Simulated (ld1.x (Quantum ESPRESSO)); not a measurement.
# Pseudopotential generation for Pm: PAW, PBE

Task: generate the file, and judge it by its errors in other configurations, its logarithmic derivatives, its ghosts and its cutoff.

Method: ld1.x (Quantum ESPRESSO) 7.5, PBE, scalar-relativistic.

## (1) Starting point

Typed settings, in words:

```
element                 : promethium (Pm, Z = 61)
type                    : PAW
frozen core             : [Kr] 4d10
valence charge          : 15
reference configuration : 4f4 5s2 5p6 5d0 6s0 6p0 (charge +3)
partial waves           : 5s (bound): rcut 1.75, rcutus 2.00 bohr; 6s (bound, empty): rcut 1.75, rcutus 2.00 bohr; 5p (bound): rcut 2.15, rcutus 2.75 bohr; 6p (bound, empty): rcut 2.15, rcutus 2.75 bohr; 5d (bound, empty): rcut 2.05, rcutus 2.35 bohr; 5d channel at -0.4 Ry: rcut 2.05, rcutus 2.35 bohr; 4f (bound): rcut 1.40, rcutus 1.50 bohr; 4f channel at -0.25 Ry: rcut 1.40, rcutus 1.50 bohr
local potential         : all-electron potential smoothed inside 2.40 bohr (lloc = -1)
core correction         : Bessel-smoothed model core inside 1.25 bohr
augmentation charge     : BESSEL, radius 1.05 bohr
```

The outer shells as boxes (Hund's rule for the drawing; the calculation is spin-unpolarised):

```
[Kr] core
4d [↑↓][↑↓][↑↓][↑↓][↑↓]
4f [↑ ][↑ ][↑ ][↑ ][  ][  ][  ]
5s [↑↓]
5p [↑↓][↑↓][↑↓]
5d [  ][  ][  ][  ][  ]
6s [  ]
6p [  ][  ][  ]
```

The nodes and maxima of the atom's own shells, from an earlier all-electron run, set the scale for the radii.

All-electron outer shells of the reference configuration (PBE, scalar-relativistic, ld1.x):

| shell | level (eV) | outermost node (bohr) | outermost maximum (bohr) |
| --- | --- | --- | --- |
| 4p | -267.83 | 0.31 | 0.58 |
| 4d | -153.60 | 0.29 | 0.60 |
| 5s | -69.27 | 0.70 | 1.27 |
| 5p | -49.04 | 0.75 | 1.44 |
| 4f | -31.65 | – | 0.62 |
| 5d | -24.30 | 0.85 | 1.89 |
| 6s | -21.64 | 1.65 | 3.01 |
| 6p | -16.66 | 1.91 | 3.50 |

## (2) The generation run

Input file Pm.in:

```
 &input
   title='Pm', zed=61., rel=1, dft='PBE', iswitch=3,
   config='[Xe] 4f4 5d0 6s0 6p0',
   nld=4, rlderiv=3.00, eminld=-7.0, emaxld=5.0, deld=0.02
 /
 &inputp
   pseudotype=3, lpaw=.true., tm=.true., lloc=-1, rcloc=2.40,
   nlcc=.true., new_core_ps=.true., rcore=1.25,
   which_augfun='BESSEL', rmatch_augfun=1.05,
   file_pseudopw='Pm.UPF', file_wfcaegen='ae.wfc', file_wfcncgen='nc.wfc', file_beta='beta', file_chi='chi', file_wfcusgen='us.wfc'
 /
8
5S  1  0   2.00   0.00  1.75  2.00  0.0
6S  2  0   0.00   0.00  1.75  2.00  0.0
5P  2  1   6.00   0.00  2.15  2.75  0.0
6P  3  1   0.00   0.00  2.15  2.75  0.0
5D  3  2   0.00   0.00  2.05  2.35  0.0
5D  3  2   0.00  -0.40  2.05  2.35  0.0
4F  4  3   4.00   0.00  1.40  1.50  0.0
4F  4  3   0.00  -0.25  1.40  1.50  0.0
 &test
   configts(1)='4f4 5s2 5p6 5d0 6s0 6p0'
 /
```

On the command line:

```console
$ ld1.x < Pm.in > Pm.out
```

What the program wrote to Pm.out (without the banner and most projector matrices):

```text
     Program LD1 v.7.5
     --------------------------- All-electron run ----------------------------

     Pm
     scalar relativistic calculation

     atomic number is 61.00
     dft =PBE   lsd =0 sic =0 latt =0  beta=0.20 tr2=1.0E-14
     Exchange-correlation= PBE
                           (   1   4   3   4   0   0   0)
     mesh =1259 r(mesh) = 100.89962 a.u. xmin = -7.00 dx = 0.01250
     1 Ry =  13.60569312 eV, c = 137.03599908

     n l     nl                  e(Ry)          e(Ha)          e(eV)
     1 0     1S 1( 2.00)     -3311.4833     -1655.7417    -45055.0260
     2 0     2S 1( 2.00)      -540.3196      -270.1598     -7351.4220
     2 1     2P 1( 6.00)      -482.7312      -241.3656     -6567.8919
     3 0     3S 1( 2.00)      -119.6634       -59.8317     -1628.1039
     3 1     3P 1( 6.00)      -101.5843       -50.7922     -1382.1251
     4 0     4S 1( 2.00)       -25.6275       -12.8137      -348.6792
     4 1     4P 1( 6.00)       -19.6848        -9.8424      -267.8248
     3 2     3D 1(10.00)       -76.8141       -38.4071     -1045.1092
     5 0     5S 1( 2.00)        -5.0914        -2.5457       -69.2726
     5 1     5P 1( 6.00)        -3.6044        -1.8022       -49.0397
     4 2     4D 1(10.00)       -11.2896        -5.6448      -153.6024
     4 3     4F 1( 4.00)        -2.3265        -1.1633       -31.6540
     5 2     5D 1( 0.00)        -1.7859        -0.8929       -24.2982
     6 0     6S 1( 0.00)        -1.5907        -0.7953       -21.6422
     6 1     6P 1( 0.00)        -1.2243        -0.6121       -16.6570

     final scf error:  8.1E-15 reached in  26 iterations

     Etot =  -20038.198647 Ry,  -10019.099323 Ha, -272633.581524 eV

     Ekin =   21374.673414 Ry,   10687.336707 Ha,  290817.247071 eV
     Encl =  -48594.984693 Ry,  -24297.492346 Ha, -661168.449046 eV
     Eh   =    7637.457032 Ry,    3818.728516 Ha,  103912.896617 eV
     Exc  =    -455.344400 Ry,    -227.672200 Ha,   -6195.276165 eV

     normalization and overlap integrals

     s(1S/1S) =  1.000000  <r> =   0.0232  <r2> =    0.0007  r(max) =   0.0148
     s(2S/2S) =  1.000000  <r> =   0.0990  <r2> =    0.0116  r(max) =   0.0843
     s(2P/2P) =  1.000000  <r> =   0.0871  <r2> =    0.0093  r(max) =   0.0673
     s(3S/3S) =  1.000000  <r> =   0.2605  <r2> =    0.0775  r(max) =   0.2379
     s(3P/3P) =  1.000000  <r> =   0.2588  <r2> =    0.0776  r(max) =   0.2350
     s(4S/4S) =  1.000000  <r> =   0.5920  <r2> =    0.3954  r(max) =   0.5497
     s(4P/4P) =  1.000000  <r> =   0.6264  <r2> =    0.4460  r(max) =   0.5779
     s(3D/3D) =  1.000000  <r> =   0.2362  <r2> =    0.0657  r(max) =   0.1924
     s(5S/5S) =  1.000000  <r> =   1.4053  <r2> =    2.2143  r(max) =   1.2701
     s(5P/5P) =  1.000000  <r> =   1.6128  <r2> =    2.9326  r(max) =   1.4393
     s(4D/4D) =  1.000000  <r> =   0.6848  <r2> =    0.5437  r(max) =   0.6000
     s(4F/4F) =  1.000000  <r> =   0.9372  <r2> =    1.1297  r(max) =   0.6229
     s(5D/5D) =  1.000000  <r> =   2.2370  <r2> =    5.7237  r(max) =   1.8948
     s(6S/6S) =  1.000000  <r> =   3.2269  <r2> =   11.5687  r(max) =   3.0091
     s(6P/6P) =  1.000000  <r> =   3.7675  <r2> =   15.8092  r(max) =   3.4960

     ------------------------ End of All-electron run ------------------------

     --------------------- Generating PAW atomic setup --------------------

      Generating local potential from pseudized AE potential:
      Matching radius rcloc =   2.4000

      Local pseudo, rcloc= 2.373 Estimated cut-off energy=     4.10 Ry

      Computing core charge for nlcc:

       r > 1.25 : true rho core
      Core charge pseudized with two Bessel functions
      Integrated core pseudo-charge :  11.42
      Wfc-us  5S rcutus= 1.992  Estimated cut-off energy=    13.50 Ry
      Wfc-us  6S rcutus= 1.992  Estimated cut-off energy=    26.33 Ry
      Wfc-us  5P rcutus= 2.757  Estimated cut-off energy=    11.52 Ry
      Wfc-us  6P rcutus= 2.757  Estimated cut-off energy=    21.74 Ry
      Wfc-us  5D rcutus= 2.373  Estimated cut-off energy=    20.36 Ry
      Wfc-us  5D rcutus= 2.373  Estimated cut-off energy=    27.02 Ry
      Wfc-us  4F rcutus= 1.513  Estimated cut-off energy=    69.65 Ry
      Wfc-us  4F rcutus= 1.513  Estimated cut-off energy=   117.21 Ry

     Required augmentation: BESSEL   radius:    1.050000
     Suggested rho cutoff for augmentation: 139.43 Ry

     Estimated PAW energy = -565.868883 Ryd

     The PAW screened D coefficients
     7.34656     3.28321     0.00000     0.00000     0.00000     0.00000
     0.00000     0.00000
     3.28321     1.49906     0.00000     0.00000     0.00000     0.00000
     0.00000     0.00000
     0.00000     0.00000    -0.52017     1.85994     0.00000     0.00000
     0.00000     0.00000
     0.00000     0.00000     1.85994     1.96691     0.00000     0.00000
     0.00000     0.00000
     0.00000     0.00000     0.00000     0.00000     0.16287     0.12526
     0.00000     0.00000
     0.00000     0.00000     0.00000     0.00000     0.12526     0.10486
     0.00000     0.00000
     0.00000     0.00000     0.00000     0.00000     0.00000     0.00000
    -4.21217    -3.52129
     0.00000     0.00000     0.00000     0.00000     0.00000     0.00000
    -3.52129    -7.76718

     The PAW descreened D coefficients (US)
    -2.77487    -1.24439     0.00000     0.00000     0.00000     0.00000
     0.00000     0.00000
    -1.24439    -0.63444     0.00000     0.00000     0.00000     0.00000
     0.00000     0.00000
     0.00000     0.00000     2.69638    -3.19955     0.00000     0.00000
     0.00000     0.00000
     0.00000     0.00000    -3.19955    -6.48069     0.00000     0.00000
     0.00000     0.00000
     0.00000     0.00000     0.00000     0.00000    -0.26788    -0.16762
     0.00000     0.00000
     0.00000     0.00000     0.00000     0.00000    -0.16762    -0.10662
     0.00000     0.00000
     0.00000     0.00000     0.00000     0.00000     0.00000     0.00000
     3.28691    -1.00722
     0.00000     0.00000     0.00000     0.00000     0.00000     0.00000
    -1.00722    -8.66173

     ------------------- End of pseudopotential generation -------------------

     [... the all-electron block is printed once more ...]


     Computing logarithmic derivative in   2.99037
     Computing logarithmic derivative in   2.99037
     Computing the partial wave expansion
     R is outside the sphere for l=    0 j= 0.00
     R is outside the sphere for l=    0 j= 0.00
     R is outside the sphere for l=    1 j= 0.00
     R is outside the sphere for l=    1 j= 0.00
     R is outside the sphere for l=    2 j= 0.00
     R is outside the sphere for l=    2 j= 0.00
     R is outside the sphere for l=    3 j= 0.00
     R is outside the sphere for l=    3 j= 0.00

     ---------------------- Testing the pseudopotential ----------------------

     Pm
     scalar relativistic calculation

     atomic number is 61.00   valence charge is 15.00
     dft = SLA  PW   PBX  PBC   lsd =0 sic =0 latt =0  beta=0.20 tr2=1.0E-14
     mesh =1259 r(mesh) = 100.89962 xmin = -7.00 dx = 0.01250

     n l     nl             e AE (Ry)        e PS (Ry)    De AE-PS (Ry)
     4 3     4F   1( 4.00)       -2.32653       -2.32652       -0.00000
     1 0     5S   1( 2.00)       -5.09144       -5.09144       -0.00000
     2 1     5P   1( 6.00)       -3.60435       -3.60435       -0.00000
     3 2     5D   1( 0.00)       -1.78589       -1.78589        0.00000
     2 0     6S   1( 0.00)       -1.59068       -1.59067       -0.00000
     3 1     6P   1( 0.00)       -1.22427       -1.22427       -0.00000

     eps = 4.8E-15  iter =  6

     Etot =  -20038.198647 Ry,  -10019.099323 Ha, -272633.581524 eV
     Etotps =  -565.868879 Ry,    -282.934440 Ha,   -7699.038316 eV

     Ekin =     256.530180 Ry,     128.265090 Ha,    3490.270906 eV
     Encl =    -463.231989 Ry,    -231.615995 Ha,   -6302.592288 eV
     Ehrt =      96.177332 Ry,      48.088666 Ha,    1308.559271 eV
     Ecxc =    -455.344402 Ry,    -227.672201 Ha,   -6195.276205 eV
     (Ecc =     -25.284168 Ry,     -12.642084 Ha,    -344.008632 eV)

     ---------------------- End of pseudopotential test ----------------------
```

Wall time 1.6 s (1 thread of Neoverse-V2, shared host). (Generation and the later configuration tests together.)

All-electron and pseudo partial waves u(r) = r·R(r), from the program's wave files:

| r (bohr) | 6p AE | 6p PS |
| --- | --- | --- |
| 0.138 | 0.0927 | 0.0360 |
| 0.275 | 0.0370 | 0.1374 |
| 0.413 | -0.1764 | 0.2893 |
| 0.550 | -0.1851 | 0.4657 |
| 0.688 | -0.0498 | 0.6414 |
| 0.825 | 0.1140 | 0.7874 |
| 0.963 | 0.2450 | 0.8840 |
| 1.100 | 0.3205 | 0.9165 |
| 1.238 | 0.3420 | 0.8818 |
| 1.375 | 0.3181 | 0.7861 |
| 1.513 | 0.2602 | 0.6423 |
| 1.650 | 0.1801 | 0.4702 |
| 1.788 | 0.0863 | 0.2871 |
| 1.925 | -0.0121 | 0.1123 |
| 2.062 | -0.1100 | -0.0436 |
| 2.200 | -0.2040 | -0.1755 |
| 2.338 | -0.2904 | -0.2818 |
| 2.475 | -0.3670 | -0.3657 |
| 2.613 | -0.4340 | -0.4341 |
| 2.750 | -0.4900 | -0.4900 |
| 2.888 | -0.5356 | -0.5356 |
| 3.025 | -0.5706 | -0.5706 |
| 3.162 | -0.5960 | -0.5960 |
| 3.300 | -0.6122 | -0.6122 |
| 3.438 | -0.6201 | -0.6201 |
| 3.575 | -0.6207 | -0.6207 |

## (3) Testing the new file in other configurations

Input file Pm.test.in:

```
 &input
   title='Pm', zed=61., rel=1, dft='PBE', iswitch=2,
   config='[Xe] 4f4 5d0 6s0 6p0'
 /
 &test
   file_pseudo='Pm.UPF', nconf=8,
   configts(1)='4f4 5s2 5p6 5d0 6s0 6p0',
   configts(2)='4f5 5s2 5p6 5d0 6s2 6p0',
   configts(3)='4f5 5s2 5p6 5d0 6s1 6p0',
   configts(4)='4f5 5s2 5p6 5d0 6s0 6p0',
   configts(5)='4f5 5s1 5p6 5d0 6s2 6p0',
   configts(6)='4f6 5s2 5p6 5d0 6s0 6p0',
   configts(7)='4f5 5s2 5p6 5d1 6s0 6p0',
   configts(8)='4f5 5s2 5p6 5d1 6s1 6p0'
 /
```

On the command line:

```console
$ ld1.x < Pm.test.in > Pm.test.out
```

Pm.test.out, the pseudopotential blocks:

```text
     ---------------------- Testing the pseudopotential ----------------------

     Pm
     scalar relativistic calculation

     atomic number is 61.00   valence charge is 15.00
     dft =SLA  PW   PBX  PBC   lsd =0 sic =0 latt =0  beta=0.20 tr2=1.0E-14
     mesh =1259 r(mesh) = 100.89962 xmin = -7.00 dx = 0.01250

     n l     nl             e AE (Ry)        e PS (Ry)    De AE-PS (Ry)
     4 3     4F   1( 4.00)       -2.32653       -2.32652       -0.00000
     1 0     5S   1( 2.00)       -5.09144       -5.09144       -0.00000
     2 1     5P   1( 6.00)       -3.60435       -3.60435       -0.00000
     3 2     5D   1( 0.00)       -1.78589       -1.78589        0.00000
     2 0     6S   1( 0.00)       -1.59068       -1.59067       -0.00000
     3 1     6P   1( 0.00)       -1.22427       -1.22427       -0.00000

     eps = 5.0E-15  iter =  6

     Etot =  -20038.198647 Ry,  -10019.099323 Ha, -272633.581524 eV
     Etotps =  -565.868879 Ry,    -282.934440 Ha,   -7699.038317 eV

     Ekin =     256.530180 Ry,     128.265090 Ha,    3490.270905 eV
     Encl =    -463.231989 Ry,    -231.615994 Ha,   -6302.592287 eV
     Ehrt =      96.177332 Ry,      48.088666 Ha,    1308.559271 eV
     Ecxc =    -455.344402 Ry,    -227.672201 Ha,   -6195.276205 eV
     (Ecc =     -25.284168 Ry,     -12.642084 Ha,    -344.008632 eV)

     ---------------------- End of pseudopotential test ----------------------
```

7 tests gave no usable energy difference (4f5 5s2 5p6 5d0 6s2 6p0; 4f5 5s2 5p6 5d0 6s1 6p0; 4f5 5s2 5p6 5d0 6s0 6p0; 4f5 5s1 5p6 5d0 6s2 6p0; others); the test run stopped with "negative rho".

## (4) Scattering by logarithmic derivatives

Taken from the files of the generation run. The phase is arctan(r·u′/u) with u = r·R, unwrapped, with energies in Ry. A pole is an energy at which the radial function vanishes at the test radius. The pseudo phase is shifted by a multiple of π to meet the all-electron one at the reference energy. Levels narrower than the energy grid can be missing from the poles. Left out: p, where the overlap operator is not positive , so their phases aren't trusted. The last column is the largest difference on the grid between −1 and +1 Ry.

| channel | radius (bohr) | reference (Ry) | poles AE | poles PS | window around the reference with phases within 0.05 rad (Ry) | largest difference near zero (rad) |
| --- | --- | --- | --- | --- | --- | --- |
| s | 2.99 | -1.59 | -5.04, 0.84 | -5.04, 0.73, 4.29 | below 1.9 | 0.011 |
| d | 2.99 | -1.79 | -1.21, 4.30 | -1.21, 4.17 | the whole range | 0.004 |
| f | 2.99 | -2.33 | -2.30, 1.51 | -2.30, 1.51 | below 3.5 | 0.000 |

Phases (rad) along the scan:

| E (Ry) | s AE | s PS | f AE | f PS |
| --- | --- | --- | --- | --- |
| -7.00 | 1.409 | 1.409 | 1.435 | 1.435 |
| -6.48 | 1.396 | 1.396 | 1.428 | 1.428 |
| -5.96 | 1.376 | 1.376 | 1.421 | 1.421 |
| -5.44 | 1.321 | 1.321 | 1.412 | 1.412 |
| -4.92 | -1.682 | -1.682 | 1.402 | 1.402 |
| -4.40 | -1.767 | -1.767 | 1.389 | 1.389 |
| -3.88 | -1.808 | -1.808 | 1.373 | 1.373 |
| -3.36 | -1.858 | -1.859 | 1.351 | 1.351 |
| -2.84 | -1.938 | -1.938 | 1.315 | 1.315 |
| -2.32 | -2.100 | -2.101 | -1.408 | -1.407 |
| -1.80 | -2.584 | -2.584 | -1.870 | -1.870 |
| -1.28 | -3.819 | -3.819 | -1.982 | -1.982 |
| -0.76 | -4.381 | -4.383 | -2.240 | -2.240 |
| -0.24 | -4.563 | -4.566 | -3.227 | -3.227 |
| 0.28 | -4.652 | -4.658 | -4.285 | -4.284 |
| 0.80 | -4.709 | -4.719 | -4.564 | -4.564 |
| 1.32 | -4.753 | -4.774 | -4.682 | -4.681 |
| 1.84 | -4.795 | -4.839 | -4.760 | -4.758 |
| 2.36 | -4.840 | -4.973 | -4.831 | -4.827 |
| 2.88 | -4.901 | -6.049 | -4.924 | -4.915 |
| 3.40 | -5.002 | -7.645 | -5.111 | -5.079 |
| 3.92 | -5.236 | -7.803 | -5.857 | -5.637 |
| 4.44 | -6.121 | -7.870 | -7.267 | -7.105 |
| 4.96 | -7.259 | -7.921 | -7.598 | -7.545 |

## (5) Cutoff and ghost test in a Bessel basis

A separate test, outside the generator: the pseudo-atom's Hamiltonian at the reference potential is diagonalised in spherical Bessel functions j_l(qr) that vanish at 20 bohr, with q² up to the cutoff.

No cutoffs are read. The overlap operator is not positive in p (lowest eigenvalue -0.119), so the test is not defined there. The ghost test is not conclusive.

## (6) Summary of results

| quantity | value |
| --- | --- |
| cutoffs | not determined |
| bound ghosts | not determined |
| configuration tests | no usable energy difference |
| largest phase difference near zero energy, channels read | 0.011 rad |
| lowest eigenvalue of the overlap (Bessel basis) | -0.119 (p) |

What this shows: The overlap operator is not positive definite in p, so a plane-wave run would break down once the basis is large enough. The test run broke off, so later configurations gave nothing; no test gave an energy difference. No cutoffs are read. Ghosts could not be judged. Near zero energy the phases of the channels with partial waves that could be evaluated agree within 0.011 rad. These are tests on the free atom; a crystal test is still owed.
